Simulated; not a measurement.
# Ba: a trial structure relaxed, part 2 of 2

Where does Ba go from the start given, random cell with space group P6_422 (No. 181)?

DFT PBE, scalar-relativistic, plane waves, PAW.

**3. Rough relaxation on the coarse mesh**

Input file input.yaml:

```yaml
crystal:
  lattice:
    - [4.2452580405, 0.0, 0.0]
    - [-2.1226290202, 3.6765013087, 0.0]
    - [0.0, 0.0, 11.2407458926]
  atoms:
    - { symbol: Ba, position: [0.0, 0.5, 0.8333333333] }
    - { symbol: Ba, position: [0.5, 0.0, 0.5] }
    - { symbol: Ba, position: [0.5, 0.5, 0.1666666667] }
basis:
  ecutwfc: 420
kpoints:
  mp_grid: { grid: [6, 6, 2] }
hamiltonian:
  xc: pbe
scf:
  occupations: { method: gaussian, width: 0.1 }
  lower_state_search: "off"
output:
  forces: true
  stress: true
  eigenvalues: true
relax:
  adjacent_minimum: "off"
  f_tol: 0.04
  max_steps: 70
  cell: { stress_tol: 0.4 }
```

The program printed, shortened:

```text
Warning: RAYON_NUM_THREADS=1 ignored (pool sized by the plan → 1); use --threads N
[...]
Pseudopotentials: kind: paw
Pseudopotential: Ba, paw, valence charge 10, recommended cutoff 420 eV (normal), Ba.paw
Functional definition: PBE
[...]
Crystal: 3 atoms, lattice volume = 175.442 Å³
Basis set: ecut = 420 eV, 3415 PW (Γ), exchange–correlation on 60×60×160 points (8 copies of the dense FFT grid, shifted against one another)
Bands: 19, of which v1, the nominal top of the filled ones, is band 15 counted from 1 (14 counted from 0)
Symmetry: 12 space group operations
Space group: P6422 (ITA 181), of the structure as read, at distance tolerance 5.6e-5 Å
k-points: 14 of 72
[...]
SCF iter   1: F=—  HF=-17848.451630 eV  |F-HF|=—  |Δ(HF+E_count)|=         —  Δρ=1.44e-3  dr2=8.08e-3  ethr=1.77e-3  ⟨swp⟩=6.3  Hψ=1465  notcnv=0
[...]
        0.000000       0.072823      -0.000000
        0.000000      -0.000000       0.042779
  P = ⅓ Tr σ = 0.0628 GPa (0.628 kbar)
--- Band table (eV; the first three rows and the last of 14) ---
  k-point 0: bands = ["-23.0238", "-22.9943", "-22.9943", "-8.3300", "-8.3300", "-8.0354", "-7.9998", "-7.9998", "-7.9688", "-7.9654", "-7.9654", "-7.9563", "3.1276", "4.4842", "4.4842", "6.6410", "6.6410", "7.1428", "7.7252"]
[...]
--- Relaxed structure (3 steps of the walk, 3 accepted, 1 SCFs on fresh bases) ---
  F+E_penalty+E_count = -17848.49585169 eV   max|allowed force component| = 1.278e-17 eV/Å   (the final SCF, on the basis selected at the relaxed cell)
  cell:  # Å, volume = 188.3273 Å³
    - [4.395896026652428, -2.989175070551107e-11, 8.629606469763989e-18]
    - [-2.197948013300327, 3.8069576314910245, -4.314803234861708e-18]
    - [2.2849780285261216e-17, -9.334989621882811e-29, 11.25350629956227]
  atoms:
    - { symbol: Ba, position: [2.3423925491141924e-17, 0.5, 0.8333333333333335] }
    - { symbol: Ba, position: [0.5, -8.146509179098995e-30, 0.5] }
    - { symbol: Ba, position: [0.5, 0.5, 0.16666666666666669] }
```

Run time: 12 s. Hardware: 1 thread of an x86-64 CPU, shared host; peak memory 0.43 GiB.

The steps of the relaxation:

| step | E - E(step 1) (eV/cell) | largest force component (eV/Å) | pressure (GPa) | volume (Å³) |
| --- | --- | --- | --- | --- |
| 1 | 0.0000 | 0.0000 | 0.79 | 175.44 |
| 2 | -0.0266 | 0.0000 | 0.51 | 179.87 |
| 3 | -0.0454 | 0.0000 | 0.06 | 188.33 |
| 4 | -0.0455 | 0.0000 | 0.06 | 188.33 |

Step 1 is the start. Step 4 repeats the geometry before it on a plane-wave basis chosen anew for that cell, so its energy need not be comparable with the rows above.

|  | before | after | change |
| --- | --- | --- | --- |
| a (Å) | 4.245 | 4.396 | +3.5 % |
| b (Å) | 4.245 | 4.396 | +3.5 % |
| c (Å) | 11.241 | 11.254 | +0.1 % |
| volume (Å³/atom) | 58.48 | 62.78 | +7.3 % |
| shortest distance (Å) | 4.245 | 4.348 | +2.4 % |
| space group (0.01 Å) | P6_422 | P6_422 | same |

Forces and stress were held to the start's 12 operations: a distortion of lower symmetry was not tested.

**4. The relaxation**

Input file input.yaml:

```yaml
crystal:
  lattice:
    - [4.3958960267, 0.0, 0.0]
    - [-2.1979480133, 3.8069576315, 0.0]
    - [0.0, 0.0, 11.2535062996]
  atoms:
    - { symbol: Ba, position: [0.0, 0.5, 0.8333333333] }
    - { symbol: Ba, position: [0.5, 0.0, 0.5] }
    - { symbol: Ba, position: [0.5, 0.5, 0.1666666667] }
basis:
  ecutwfc: 420
kpoints:
  mp_grid: { grid: [12, 12, 4] }
hamiltonian:
  xc: pbe
scf:
  occupations: { method: gaussian, width: 0.1 }
output:
  forces: true
  stress: true
  eigenvalues: true
relax:
  adjacent_minimum: "off"
  f_tol: 0.01
  max_steps: 80
  cell: { stress_tol: 0.05 }
```

The program printed, shortened:

```text
Warning: RAYON_NUM_THREADS=1 ignored (pool sized by the plan → 1); use --threads N
[...]
[... 3 set-up lines as earlier in the session ...]
[...]
Crystal: 3 atoms, lattice volume = 188.327 Å³
Basis set: ecut = 420 eV, 3727 PW (Γ), exchange–correlation on 60×60×160 points (8 copies of the dense FFT grid, shifted against one another)
Bands: 19, of which v1, the nominal top of the filled ones, is band 15 counted from 1 (14 counted from 0)
[... 1 set-up line as earlier in the session ...]
Space group: P6422 (ITA 181), of the structure as read, at distance tolerance 5.7e-5 Å
k-points: 57 of 576 (time reversal used)
[...]
SCF iter   1: F=—  HF=-17848.492005 eV  |F-HF|=—  |Δ(HF+E_count)|=         —  Δρ=1.12e-3  dr2=4.75e-3  ethr=1.77e-3  ⟨swp⟩=6.5  Hψ=6056  notcnv=0
[...]
       -0.000000       0.000000       0.010433
  P = ⅓ Tr σ = 0.0047 GPa (0.047 kbar)
--- Band table (eV; the first three rows and the last of 57) ---
  k-point 0: bands = ["-23.1812", "-23.1528", "-23.1528", "-8.4818", "-8.4818", "-8.2023", "-8.1690", "-8.1690", "-8.1333", "-8.1333", "-8.1332", "-8.1264", "3.0032", "4.3588", "4.3588", "6.5017", "6.5017", "7.0183", "7.5838"]
[...]
--- Relaxed structure (3 steps of the walk, 3 accepted, 1 SCFs on fresh bases) ---
  F+E_penalty+E_count = -17848.49347852 eV   max|allowed force component| = 1.812e-17 eV/Å   (the final SCF, on the basis selected at the relaxed cell)
  cell:  # Å, volume = 191.6564 Å³
    - [4.432273079425549, -2.910628614916868e-11, -7.577758346746781e-19]
    - [-2.2161365396875676, 3.8384610833069615, 3.7888791732931953e-19]
    - [-1.9399082865973156e-18, -1.0980837709094706e-29, 11.265219784234754]
  atoms:
    - { symbol: Ba, position: [3.64731642178516e-19, 0.5, 0.8333333333333334] }
    - { symbol: Ba, position: [0.5, 3.089782265363497e-30, 0.5000000000000001] }
    - { symbol: Ba, position: [0.49999999999999994, 0.5, 0.16666666666666669] }
```

Run time: 48 s. Hardware: 1 thread of an x86-64 CPU, shared host; peak memory 0.52 GiB.

Step by step:

```csv
step,energy from step 1 (eV/cell),largest force component (eV/Å),pressure (GPa),volume (Å³)
1,0.0000,0.0000,0.15,188.33
2,-0.0010,0.0000,0.11,189.23
3,-0.0020,0.0000,0.00,191.66
4,-0.0020,0.0000,0.00,191.66
```

Step 1 is the start. Step 4 repeats the geometry before it on a plane-wave basis chosen anew for that cell, so its energy need not be comparable with the rows above.

|  | before | after | change |
| --- | --- | --- | --- |
| a (Å) | 4.396 | 4.432 | +0.8 % |
| b (Å) | 4.396 | 4.432 | +0.8 % |
| c (Å) | 11.254 | 11.265 | +0.1 % |
| volume (Å³/atom) | 62.78 | 63.89 | +1.8 % |
| shortest distance (Å) | 4.348 | 4.360 | +0.3 % |
| space group (0.01 Å) | P6_422 | P6_422 | same |

Forces and stress were held to the start's 12 operations: a distortion of lower symmetry was not tested.

**5. Results**

What follows sums up all 2 parts. Changes of volume or cell count from the first structure of part 1.

| quantity | value |
| --- | --- |
| cell | a = 4.432 Å, b = 4.432 Å, c = 11.265 Å, α = 90.00°, β = 90.00°, γ = 120.00° |
| space group | P6_422 (No. 181) |
| volume | 63.89 Å³/atom |
| gap on the mesh | none (metal) |

In words: The space group stayed P6_422, and from the first guess the volume went from 75.09 to 63.89 Å³/atom.
